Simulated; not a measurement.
# BF2: one candidate structure

Where does BF2 go from the start given, fluorite type (Fm-3m, No. 225)?

Program: an electronic-structure code. Level of theory: DFT PBE, scalar-relativistic, plane waves, PAW. These are calculated values, not measurements.

2 further runs of the same task are left out: 2 set aside as unsound or not needed.

**1. The system as given**

It takes space group Fm-3m (No. 225, cubic). Conventional cell: a = 5.596 Å, b = 5.596 Å, c = 5.596 Å, α = 90.00°, β = 90.00°, γ = 90.00°. Around B (site symmetry m-3m) lie 8 F at 2.42 Å. Around F (site symmetry -43m) lie 4 B at 2.42 Å.

As a file:

```cif
data_structure
_symmetry_space_group_name_H-M 'P 1'
_symmetry_Int_Tables_number 1
_cell_length_a 3.9567
_cell_length_b 3.9567
_cell_length_c 3.9567
_cell_angle_alpha 60.000
_cell_angle_beta 60.000
_cell_angle_gamma 60.000
_cell_volume 43.80
loop_
_atom_site_label
_atom_site_type_symbol
_atom_site_fract_x
_atom_site_fract_y
_atom_site_fract_z
_atom_site_occupancy
B1 B 0.00000 0.00000 0.00000 1
F1 F 0.25000 0.25000 0.25000 1
F2 F 0.75000 0.75000 0.75000 1
```

**2. A first look at the start**

Contents of input.yaml:

```yaml
crystal:
  lattice:
    - [0.0, 2.7977754052, 2.7977754052]
    - [2.7977754052, 0.0, 2.7977754052]
    - [2.7977754052, 2.7977754052, 0.0]
  atoms:
    - { symbol: B, position: [0.0, 0.0, 0.0] }
    - { symbol: F, position: [0.25, 0.25, 0.25] }
    - { symbol: F, position: [0.75, 0.75, 0.75] }
basis:
  ecutwfc: 420
kpoints:
  mp_grid: { grid: [6, 6, 6] }
hamiltonian:
  xc: pbe
scf:
  occupations: { method: gaussian, width: 0.1 }
  lower_state_search: "off"
output:
  forces: true
  stress: true
  eigenvalues: true
```

Started as:

```bash
$ dft run input.yaml --threads 1 --pin off --max-ram 2560MiB --backend cpu --events-out ev --progress --plain --runs-dir out
```

Standard output, cut to the lines that bear on the results:

```text
Warning: RAYON_NUM_THREADS=1 ignored (pool sized by the plan → 1); use --threads N
[...]
Pseudopotentials: kind: paw
Pseudopotential: B, paw, valence charge 3, recommended cutoff 420 eV (normal), B.paw
Pseudopotential: F, paw, valence charge 7, recommended cutoff 420 eV (normal), F.paw
Functional definition: PBE
[...]
Crystal: 3 atoms, lattice volume = 43.799 Å³
Basis set: ecut = 420 eV, 869 PW (Γ), exchange–correlation on 54×54×54 points (8 copies of the dense FFT grid, shifted against one another)
Bands: 13, of which v1, the nominal top of the filled ones, is band 9 counted from 1 (8 counted from 0)
Symmetry: 48 space group operations
Space group: Fm-3m (ITA 225), of the structure as read, at distance tolerance 3.5e-5 Å
[...]
SCF converged after 6 iterations
Free energy (F): -1765.848013 eV
[...]
E sigma→0 (E₀):  -1765.836236 eV
Entropy (-TS):   -0.023553 eV (-7.851 meV/atom)
Fermi energy:    -0.537299 eV
[...]
--- Forces (eV/Å), atoms counted from 1 ---
  atom   1  B      0.00000000     0.00000000     0.00000000
  atom   2  F      0.00000000    -0.00000000    -0.00000000
  atom   3  F      0.00000000    -0.00000000     0.00000000
[...]
--- Stress (GPa, compression-positive) ---
      -18.425118       0.000000       0.000000
        0.000000     -18.425118       0.000000
        0.000000      -0.000000     -18.425118
  P = ⅓ Tr σ = -18.4251 GPa (-184.251 kbar)
--- Band table (eV; the first three rows and the last of 16) ---
  k-point 0: bands = ["-21.7277", "-20.9881", "-3.5887", "-3.1638", "-3.1638", "-3.1638", "-2.3582", "-2.3582", "-2.3582", "3.2144", "3.2144", "3.2144", "11.1060"]
[...]
```

Wall time 1.2 s (1 thread of Arm Neoverse N1, shared host); peak memory 0.26 GiB.

Read-out: pressure -18.4 GPa, largest force 0.00 eV/Å, gap on this mesh none (metal). Stress or forces are large, so a loose relaxation on a coarse mesh comes first.

**3. A loose first relaxation**

input.yaml, as its differences from that of step 2:

```diff
@@ -6,5 +6,5 @@
   atoms:
-    - { symbol: B, position: [0.0, 0.0, 0.0] }
-    - { symbol: F, position: [0.25, 0.25, 0.25] }
-    - { symbol: F, position: [0.75, 0.75, 0.75] }
+    - { symbol: B, position: [0.0, 0.0, 0.0], spin: 0.32 }
+    - { symbol: F, position: [0.25, 0.25, 0.25], spin: 0.21 }
+    - { symbol: F, position: [0.75, 0.75, 0.75], spin: 0.21 }
 basis:
@@ -22 +22,9 @@
   eigenvalues: true
+  populations: true
+magnetization:
+  spin_polarized: true
+relax:
+  adjacent_minimum: "off"
+  f_tol: 0.04
+  max_steps: 70
+  cell: { stress_tol: 0.4 }
```

Started as:

```bash
$ dft run input.yaml --threads 1 --pin off --max-ram 2560MiB --backend cpu --events-out ev --progress --plain --runs-dir out
```

Standard output:

```text
Warning: RAYON_NUM_THREADS=1 ignored (pool sized by the plan → 1); use --threads N
Engine: dft, aarch64-unknown-linux-gnu
Pseudopotentials: kind: paw
Pseudopotential: B, paw, valence charge 3, recommended cutoff 420 eV (normal), B.paw
Pseudopotential: F, paw, valence charge 7, recommended cutoff 420 eV (normal), F.paw
Functional definition: PBE
  parameter kappa = 0.804
  parameter beta = 0.06672455060314922
  exchange = pbe_x(kappa = kappa, mu = beta*pi^2/3)
  correlation = pbe_c(beta = beta)
Crystal: 3 atoms, lattice volume = 43.799 Å³
Basis set: ecut = 420 eV, 869 PW (Γ), exchange–correlation on 54×54×54 points (8 copies of the dense FFT grid, shifted against one another)
Bands: 13, of which v1, the nominal top of the filled ones, is band 9 counted from 1 (8 counted from 0)
Symmetry: 48 space group operations
Space group: Fm-3m (ITA 225), of the structure as read, at distance tolerance 3.5e-5 Å
Magnetic group: BNS 225.116 (UNI 1618), of the structure as read, at distance tolerance 3.5e-5 Å
k-points: 16 of 216
Non-local potential: B, projectors of the file, l = 0: 2, l = 1: 2, l = 2: 1
Non-local potential: F, projectors of the file, l = 0: 2, l = 1: 2, l = 2: 1
PAW form: soft (Blöchl's): semilocal exchange-correlation on the pseudo side does not see the compensation charge
PAW one-centre angular grid: B, 110 points (default); XC on 64 Gauss nodes
PAW one-centre angular grid: F, 110 points (default); XC on 64 Gauss nodes
Starting moments: Σ|m| = 0.74 μB on 3 of 3 sites
Initial wavefunctions: pseudopotential atomic-orbital guess
Functional: x = pbe(κ = 0.804, μ = 0.2195149727645171), c = pbe(β = 0.06672455060314922)
SCF iter   1: F=—  HF=-1766.105832 eV  |F-HF|=—  |Δ(HF+E_count)|=         —  Δρ=2.35e-2 (↑1.44e-2 ↓2.35e-2)  dr2=9.83e-1  dr2_m=1.37e-2  M=0.519 μB ∫|m|=0.521 μB  β_m=0.30  ethr=3.10e-3  ⟨swp⟩=4.8  Hψ=1932  notcnv=0
preconditioner: auto → Kerker (q_TF=auto, 2.330 Å⁻¹)  [metal: Δε(μ)=0.038 eV  Ē_g=12.884 eV  σ=0.100 eV  W_gap=0.21  n_scr=14 (ndim 8)  ℏωp=23.1 eV  f_vac=0.079  D(μ)=2.94/eV (n_scr^D=26)]
spin=Collinear: Kerker preconditioning applied to the charge; magnetization (m = ρ↑ − ρ↓) channel mixes plain (no charge-response kernel on spin).
SCF iter   2: F=—  HF=-1765.948605 eV  |F-HF|=—  |Δ(HF+E_count)|=   1.57e-1  Δρ=1.26e-2 (↑9.72e-3 ↓1.26e-2)  dr2=3.08e-1  dr2_m=4.52e-3  M=0.526 μB ∫|m|=0.527 μB  β_m=0.30  ethr=3.10e-3  ⟨swp⟩=2.0  Hψ=792  notcnv=0
SCF iter   3: F=—  HF=-1765.880723 eV  |F-HF|=—  |Δ(HF+E_count)|=   6.79e-2  Δρ=7.13e-3 (↑6.98e-3 ↓7.13e-3)  dr2=6.18e-2  dr2_m=1.29e-3  M=0.533 μB ∫|m|=0.534 μB  β_m=0.30  ethr=1.81e-3  ⟨swp⟩=2.0  Hψ=550  notcnv=0
SCF iter   4: F=—  HF=-1765.864319 eV  |F-HF|=—  |Δ(HF+E_count)|=   1.64e-2  Δρ=1.98e-3 (↑1.85e-3 ↓1.98e-3)  dr2=2.04e-3  dr2_m=5.60e-4  M=0.540 μB ∫|m|=0.541 μB  β_m=0.30  ethr=3.63e-4  ⟨swp⟩=2.6  Hψ=1060  notcnv=0
SCF iter   5: F=—  HF=-1765.865308 eV  |F-HF|=—  |Δ(HF+E_count)|=   9.88e-4  Δρ=1.43e-3 (↑1.43e-3 ↓1.05e-3)  dr2=5.15e-4  dr2_m=3.01e-4  M=0.544 μB ∫|m|=0.546 μB  β_m=0.30  ethr=1.20e-5  ⟨swp⟩=1.9  Hψ=527  notcnv=0
SCF iter   6: F=—  HF=-1765.866435 eV  |F-HF|=—  |Δ(HF+E_count)|=   1.13e-3  Δρ=8.04e-4 (↑7.29e-4 ↓8.04e-4)  dr2=8.98e-5  dr2_m=2.20e-4  M=0.551 μB ∫|m|=0.553 μB  β_m=0.30  ethr=3.03e-6  ⟨swp⟩=2.1  Hψ=694  notcnv=0
SCF iter   7: F=—  HF=-1765.866679 eV  |F-HF|=—  |Δ(HF+E_count)|=   2.45e-4  Δρ=6.56e-4 (↑6.56e-4 ↓6.24e-4)  dr2=9.63e-6  dr2_m=1.60e-4  M=0.556 μB ∫|m|=0.558 μB  β_m=0.30  ethr=5.28e-7  ⟨swp⟩=2.4  Hψ=648  notcnv=0
SCF iter   8: F=—  HF=-1765.866843 eV  |F-HF|=—  |Δ(HF+E_count)|=   1.64e-4  Δρ=5.68e-4 (↑5.56e-4 ↓5.68e-4)  dr2=6.92e-7  dr2_m=1.27e-4  M=0.560 μB ∫|m|=0.562 μB  β_m=0.30  ethr=5.66e-8  ⟨swp⟩=2.1  Hψ=699  notcnv=0
Mixer restart at iter 8: flushing history
spin-set hold released at iteration 8 (site moments contracting): the magnetisation degrees of freedom join the quasi-Newton model from the next iteration; the mixer history was flushed
SCF iter   9: F=—  HF=-1765.866960 eV  |F-HF|=—  |Δ(HF+E_count)|=   1.17e-4  Δρ=5.36e-4 (↑5.34e-4 ↓5.36e-4)  dr2=8.94e-7  dr2_m=1.15e-4  M=0.565 μB ∫|m|=0.567 μB  β_m=0.49  ethr=4.07e-9  ⟨swp⟩=3.0  Hψ=769  notcnv=0
SCF iter  10: F=—  HF=-1765.867208 eV  |F-HF|=—  |Δ(HF+E_count)|=   2.48e-4  Δρ=5.35e-4 (↑5.06e-4 ↓5.35e-4)  dr2=5.01e-7  dr2_m=1.09e-4  M=0.583 μB ∫|m|=0.586 μB  β_m=0.82  ethr=4.07e-9  ⟨swp⟩=3.1  Hψ=906  notcnv=0
SCF iter  11: F=—  HF=-1765.867371 eV  |F-HF|=—  |Δ(HF+E_count)|=   1.63e-4  Δρ=5.65e-4 (↑5.65e-4 ↓4.46e-4)  dr2=1.16e-5  dr2_m=1.01e-4  M=0.601 μB ∫|m|=0.604 μB  β_m=0.04  ethr=2.95e-9  ⟨swp⟩=3.0  Hψ=870  notcnv=0
SCF iter  12: F=—  HF=-1765.867443 eV  |F-HF|=—  |Δ(HF+E_count)|=   7.19e-5  Δρ=4.54e-4 (↑4.54e-4 ↓4.38e-4)  dr2=2.69e-7  dr2_m=7.97e-5  M=0.613 μB ∫|m|=0.616 μB  β_m=0.07  ethr=2.95e-9  ⟨swp⟩=2.4  Hψ=756  notcnv=0
SCF iter  13: F=—  HF=-1765.867709 eV  |F-HF|=—  |Δ(HF+E_count)|=   2.66e-4  Δρ=3.96e-4 (↑3.60e-4 ↓3.96e-4)  dr2=1.10e-6  dr2_m=5.73e-5  M=0.644 μB ∫|m|=0.647 μB  β_m=0.15  ethr=1.58e-9  ⟨swp⟩=3.0  Hψ=928  notcnv=0
SCF iter  14: F=—  HF=-1765.868049 eV  |F-HF|=—  |Δ(HF+E_count)|=   3.40e-4  Δρ=1.63e-4 (↑1.63e-4 ↓7.93e-5)  dr2=7.05e-6  dr2_m=5.04e-6  M=0.709 μB ∫|m|=0.713 μB  β_m=0.42  ethr=1.58e-9  ⟨swp⟩=4.0  Hψ=1072  notcnv=0
SCF iter  15: F=—  HF=-1765.868029 eV  |F-HF|=—  |Δ(HF+E_count)|=   2.03e-5  Δρ=1.76e-4 (↑1.76e-4 ↓1.69e-4)  dr2=2.19e-7  dr2_m=1.19e-5  M=0.734 μB ∫|m|=0.739 μB  β_m=0.42  ethr=1.58e-9  ⟨swp⟩=3.0  Hψ=934  notcnv=0
SCF iter  16: F=—  HF=-1765.868036 eV  |F-HF|=—  |Δ(HF+E_count)|=   6.94e-6  Δρ=1.55e-4 (↑1.53e-4 ↓1.55e-4)  dr2=5.55e-8  dr2_m=9.55e-6  M=0.704 μB ∫|m|=0.708 μB  β_m=0.59  ethr=5.88e-10  ⟨swp⟩=8.2  Hψ=2446  notcnv=0
SCF iter  17: F=—  HF=-1765.868057 eV  |F-HF|=—  |Δ(HF+E_count)|=   2.09e-5  Δρ=3.14e-5 (↑3.14e-5 ↓2.87e-5)  dr2=3.66e-8  dr2_m=3.58e-7  M=0.717 μB ∫|m|=0.721 μB  β_m=0.79  ethr=3.27e-10  ⟨swp⟩=7.0  Hψ=2207  notcnv=0
iter 18 did not close the SCF: its close was put off for a magnetic moment that had not settled (scf_convergence_deferred on its scf_iter line)
SCF iter  18: F=-1765.868058 eV  HF=-1765.868058 eV  |F-HF|=1.26e-8  |Δ(HF+E_count)|=   5.03e-7  Δρ=3.70e-6 (↑3.70e-6 ↓3.38e-6)  dr2=7.16e-9  dr2_m=4.12e-9  M=0.719 μB ∫|m|=0.723 μB  β_m=0.90  ethr=2.15e-10  ⟨swp⟩=5.0  Hψ=1854  notcnv=0
iter 19 did not close the SCF: its close was put off for a magnetic moment that had not settled (scf_convergence_deferred on its scf_iter line)
SCF iter  19: F=-1765.868058 eV  HF=-1765.868058 eV  |F-HF|=1.86e-9  |Δ(HF+E_count)|=   1.36e-8  Δρ=1.35e-6 (↑1.35e-6 ↓1.34e-6)  dr2=9.82e-10  dr2_m=6.05e-10  M=0.719 μB ∫|m|=0.723 μB  β_m=0.95  ethr=4.21e-11  ⟨swp⟩=1.3  Hψ=1141  notcnv=0
SCF iter  20: F=-1765.868058 eV  HF=-1765.868058 eV  |F-HF|=1.04e-10  |Δ(HF+E_count)|=   2.02e-9  Δρ=5.12e-7 (↑5.12e-7 ↓4.73e-7)  dr2=3.82e-11  dr2_m=9.29e-11  M=0.719 μB ∫|m|=0.723 μB  ethr=5.78e-12  ⟨swp⟩=1.0  Hψ=1180  notcnv=0
SCF 1 converged in 20 iterations: F = -1765.868058 eV  dr2 = 3.82e-11
relax step   1: F+E_penalty+E_count = -1765.86805754 eV  Δ(F+E_penalty+E_count) = +0.000e0 eV  max|allowed force component| = 8.481e-18 eV/Å  Δτ_max = 0.0000 Å  P = -18.288 GPa  Ω = 43.799 Å³  (20 SCF iters, dr2 threshold 1.00e-7 eV, accepted)
[... from here on, the SCF cycles and remarks between the steps are left out ...]
relax step   2: F+E_penalty+E_count = -1766.57903104 eV  Δ(F+E_penalty+E_count) = -7.110e-1 eV  max|allowed force component| = 5.397e-17 eV/Å  Δτ_max = 0.0000 Å  P = -17.295 GPa  Ω = 37.701 Å³  energy of the carried Pulay correction = +2.365e-2 eV  (11 SCF iters, dr2 threshold 3.00e-7 eV, accepted)
relax step   3: F+E_penalty+E_count = -1767.11128208 eV  Δ(F+E_penalty+E_count) = -5.323e-1 eV  max|allowed force component| = 6.168e-17 eV/Å  Δτ_max = 0.0000 Å  P = -11.572 GPa  Ω = 32.289 Å³  energy of the carried Pulay correction = +4.782e-2 eV  (8 SCF iters, dr2 threshold 3.00e-7 eV, accepted)
relax step   4: F+E_penalty+E_count = -1767.28951559 eV  Δ(F+E_penalty+E_count) = -1.782e-1 eV  max|allowed force component| = 5.705e-17 eV/Å  Δτ_max = 0.0000 Å  P = +4.222 GPa  Ω = 27.339 Å³  energy of the carried Pulay correction = +7.315e-2 eV  (7 SCF iters, dr2 threshold 3.00e-7 eV, accepted)
relax step   5: F+E_penalty+E_count = -1767.29635890 eV  Δ(F+E_penalty+E_count) = -6.843e-3 eV  max|allowed force component| = 5.705e-17 eV/Å  Δτ_max = 0.0000 Å  P = +0.009 GPa  Ω = 28.262 Å³  energy of the carried Pulay correction = +6.816e-2 eV  (7 SCF iters, dr2 threshold 3.00e-7 eV, accepted)
relax step   6: F+E_penalty+E_count = -1767.28522760 eV  Δ(F+E_penalty+E_count) = +1.113e-2 eV  max|allowed force component| = 6.014e-17 eV/Å  Δτ_max = 0.0000 Å  P = -0.841 GPa  Ω = 28.262 Å³  stress off target by 8.41e-1 GPa  SCF on the basis re-selected at this cell (its energy is not comparable with the rows above)  (6 SCF iters)
relax step   7: F+E_penalty+E_count = -1767.28677979 eV  Δ(F+E_penalty+E_count) = -1.552e-3 eV  max|allowed force component| = 7.170e-17 eV/Å  Δτ_max = 0.0000 Å  P = +0.060 GPa  Ω = 28.066 Å³  energy of the carried Pulay correction = +1.073e-3 eV  (6 SCF iters, dr2 threshold 3.00e-7 eV, accepted)
relax step   8: F+E_penalty+E_count = -1767.28581204 eV  Δ(F+E_penalty+E_count) = +9.677e-4 eV  max|allowed force component| = 8.172e-17 eV/Å  Δτ_max = 0.0000 Å  P = -0.013 GPa  Ω = 28.066 Å³  stress off target by 1.27e-2 GPa  SCF on the basis re-selected at this cell (its energy is not comparable with the rows above)  (4 SCF iters)
basis re-selected at this cell: Δ(F+E_penalty+E_count) = +9.677e-4 eV, ΔP = -0.072 GPa vs the last step (what re-selecting the basis moved, of the pressure what is left beyond the Pulay correction that the steps carried, after the strain that the cell walked since its last selection, with what the two solves' SCF thresholds leave and, on support functions, any second-order correction that the steps lacked; it is no measure of the basis error at this ecutwfc). This SCF's stress stands 1.27e-2 GPa from its target on what of the cell is left free (relax.cell.stress_tol is 4.00e-1 GPa) and its largest allowed force component is 8.17e-17 eV/Å (relax.f_tol is 4.00e-2 eV/Å): within both
SCF converged after 4 iterations
Magnetization: 0.4647 μB (8.7323 up, 8.2677 down)
Absolute magnetization: 0.4655 μB (∫|ρ↑−ρ↓|, with the PAW one-centre terms)
Spin contamination: 0.0011 ħ² per cell (⟨S²⟩ above its minimum at these occupations)
Per-site moments (μB) at R_I (Å): [(0.22952515509150967, 0.8616684952375979), (0.08013658081408334, 0.8616684952375979), (0.08013658081408337, 0.8616684952375979)]
Free energy (F): -1767.285812 eV
Harris-Foulkes:  -1767.285812 eV  (|F-HF|=5.60e-10)
Internal energy: -1767.276921 eV  (E = F + TS)
E sigma→0 (E₀):  -1767.281367 eV
Entropy (-TS):   -0.008891 eV (-2.964 meV/atom)
Fermi energy:    5.795905 eV
--- Per-component energies (eV) ---
  E_band       = -72.267206
  E_kinetic    = 443.551171
  E_local      = -1123.667615  (includes V_loc(G=0)·N_el)
  E_nonlocal   = 161.879165
  E_hartree    = 407.380179
  E_xc         = -186.665188
  E_vxc        = -236.174467  (∫ρ·V_xc dr)
  E_paw        = -477.657719  (= ΣΔE_a)
  E_vpaw       = -132.619402  (= ΣTr[D̂ρ^β])
  E_aug_tail   = 0.003947  (compensation charges beyond the density's cutoff)
  E_ewald      = -992.100861
  E_smearing   = -0.008891  (= −TS)
  E_closure    = -0.000000  (closes the sum)
  Σ components = -1767.285812   (vs F -1767.285812, Δ=0.00e0)
--- Forces (eV/Å), atoms counted from 1 ---
  atom   1  B     -0.00000000     0.00000000     0.00000000
  atom   2  F     -0.00000000    -0.00000000    -0.00000000
  atom   3  F      0.00000000     0.00000000     0.00000000
  max |Σ_I F_I| component: 1.85e-17 eV/Å
--- Stress (GPa, compression-positive) ---
       -0.012714      -0.000000      -0.000000
        0.000000      -0.012714      -0.000000
       -0.000000      -0.000000      -0.012714
  P = ⅓ Tr σ = -0.0127 GPa (-0.127 kbar)
--- Band table (eV; the first three rows and the last of 32) ---
  k-point 0 ↑: bands = ["-19.6773", "-17.3605", "-0.4943", "-0.4943", "-0.4943", "1.0925", "1.0925", "1.0925", "2.1042", "8.4337", "8.4337", "8.4337", "18.3912"]
  k-point 1 ↑: bands = ["-19.5101", "-17.4943", "-0.9899", "-0.5060", "-0.5060", "-0.0340", "0.9194", "0.9194", "3.7452", "8.5540", "8.7435", "8.7435", "18.6676"]
  k-point 2 ↑: bands = ["-19.0568", "-17.8820", "-2.0447", "-0.6059", "-0.4777", "-0.4777", "0.5347", "0.5347", "5.3437", "9.0487", "9.3817", "9.3817", "18.7484"]
  k-point 15 ↓: bands = ["-18.4132", "-18.0274", "-3.7031", "-2.2812", "-1.1048", "0.7949", "2.0885", "2.2722", "6.3541", "9.3283", "10.6853", "11.1714", "16.0009"]
--- Relaxed structure (6 steps of the walk, 6 accepted, 2 SCFs on fresh bases) ---
  F+E_penalty+E_count = -1767.28581204 eV   max|allowed force component| = 8.172e-17 eV/Å   (the final SCF, on the basis selected at the relaxed cell)
  cell:  # Å, volume = 28.0664 Å³
    - [1.1400894363991705e-33, 2.4120462432855607, 2.4120462432855603]
    - [2.4120462432855607, 1.1719356235272036e-33, 2.4120462432855603]
    - [2.4120462432855607, 2.4120462432855607, 3.1846075205597326e-35]
  atoms:
    - { symbol: B, position: [-1.7807027220598366e-34, 3.1000958798813536e-34, 2.0723077315783605e-34] }
    - { symbol: F, position: [0.25, 0.25, 0.25] }
    - { symbol: F, position: [0.75, 0.75, 0.75] }
--- Löwdin populations: 3 sites ---
  site symbol       q [e]    m [muB]
     0      B      2.4569     0.3237
     1      F      7.2459     0.0663
     2      F      7.2459     0.0663
  spilling = 0.003014 (of n_electrons = 17.000000)
```

Wall time 20 s (1 thread of Arm Neoverse N1, shared host); peak memory 0.28 GiB.

Relaxation path:

```csv
step,E - E(step 1) (eV/cell),largest force component (eV/Å),pressure (GPa),volume (Å³)
1,0.0000,0.0000,-18.29,43.80
2,-0.7110,0.0000,-17.30,37.70
3,-1.2432,0.0000,-11.57,32.29
4,-1.4215,0.0000,4.22,27.34
5,-1.4283,0.0000,0.01,28.26
6,-1.4172,0.0000,-0.84,28.26
7,-1.4187,0.0000,0.06,28.07
8,-1.4178,0.0000,-0.01,28.07
```

Step 1 is the start. Steps 6, 8 each repeat the geometry before them on a plane-wave basis chosen anew, so the energy can jump there without any move.

Lengths and angles in the start's conventional setting:

|  | before | after | change |
| --- | --- | --- | --- |
| a (Å) | 5.596 | 4.824 | -13.8 % |
| b (Å) | 5.596 | 4.824 | -13.8 % |
| c (Å) | 5.596 | 4.824 | -13.8 % |
| volume (Å³/atom) | 14.60 | 9.36 | -35.9 % |
| shortest distance (Å) | 2.423 | 2.089 | -13.8 % |
| space group (0.01 Å) | Fm-3m | Fm-3m | same |

The run keeps the 48 symmetry operations of the start, so it could not have lowered the symmetry.

Site by site:

```tsv
atom	moment in the atom's sphere (μB)	Löwdin electrons
B1	0.23	2.46
F2	0.08	7.25
F3	0.08	7.25
```

**4. Full relaxation**

Contents of input.yaml:

```yaml
crystal:
  lattice:
    - [0.0, 2.4120462433, 2.4120462433]
    - [2.4120462433, 0.0, 2.4120462433]
    - [2.4120462433, 2.4120462433, 0.0]
  atoms:
    - { symbol: B, position: [0.0, 0.0, 0.0], spin: 0.25 }
    - { symbol: F, position: [0.25, 0.25, 0.25] }
    - { symbol: F, position: [0.75, 0.75, 0.75] }
basis:
  ecutwfc: 420
kpoints:
  mp_grid: { grid: [16, 16, 16] }
hamiltonian:
  xc: pbe
scf:
  occupations: { method: gaussian, width: 0.1 }
output:
  forces: true
  stress: true
  eigenvalues: true
  populations: true
magnetization:
  spin_polarized: true
relax:
  adjacent_minimum: "off"
  f_tol: 0.01
  max_steps: 80
  cell: { stress_tol: 0.05 }
```

Started as:

```bash
$ dft run input.yaml --threads 1 --pin off --max-ram 2560MiB --backend cpu --events-out ev --progress --plain --runs-dir out
```

Standard output, cut to the lines that bear on the results:

```text
Warning: RAYON_NUM_THREADS=1 ignored (pool sized by the plan → 1); use --threads N
[...]
Pseudopotentials: kind: paw
Pseudopotential: B, paw, valence charge 3, recommended cutoff 420 eV (normal), B.paw
Pseudopotential: F, paw, valence charge 7, recommended cutoff 420 eV (normal), F.paw
Functional definition: PBE
[...]
Crystal: 3 atoms, lattice volume = 28.066 Å³
[...]
  cell:  # Å, volume = 28.0664 Å³
    - [0.0, 2.4120462433, 2.4120462433]
    - [2.4120462433, 0.0, 2.4120462433]
    - [2.4120462433, 2.4120462433, 0.0]
  atoms:
    - { symbol: B, position: [0.0, 0.0, 0.0] }
    - { symbol: F, position: [0.25, 0.25, 0.25] }
    - { symbol: F, position: [0.75, 0.75, 0.75] }
--- Löwdin populations: 3 sites ---
  site symbol       q [e]    m [muB]
     0      B      2.4558     0.4088
     1      F      7.2467     0.0841
     2      F      7.2467     0.0841
  spilling = 0.002991 (of n_electrons = 17.000000)
```

Run time: 26 s. Hardware: 1 thread of Arm Neoverse N1, shared host; peak memory 0.36 GiB.

Step by step:

```csv
step,energy from step 1 (eV/cell),largest force component (eV/Å),pressure (GPa),volume (Å³)
1,0.0000,0.0000,0.01,28.07
2,0.0000,0.0000,0.01,28.07
```

Step 1 is the start. Step 2 repeats the geometry before it on a plane-wave basis chosen anew for that cell, so its energy need not be comparable with the rows above.

Lengths and angles in the start's conventional setting:

|  | before | after | change |
| --- | --- | --- | --- |
| a (Å) | 4.824 | 4.824 | 0.0 % |
| b (Å) | 4.824 | 4.824 | 0.0 % |
| c (Å) | 4.824 | 4.824 | 0.0 % |
| volume (Å³/atom) | 9.36 | 9.36 | 0.0 % |
| shortest distance (Å) | 2.089 | 2.089 | 0.0 % |
| space group (0.01 Å) | Fm-3m | Fm-3m | same |

The run keeps the 48 symmetry operations of the start, so it could not have lowered the symmetry.

By site:

```tsv
atom	moment in the atom's sphere (μB)	Löwdin electrons
B1	0.29	2.46
F2	0.10	7.25
F3	0.10	7.25
```

[end of part 1 of 2]
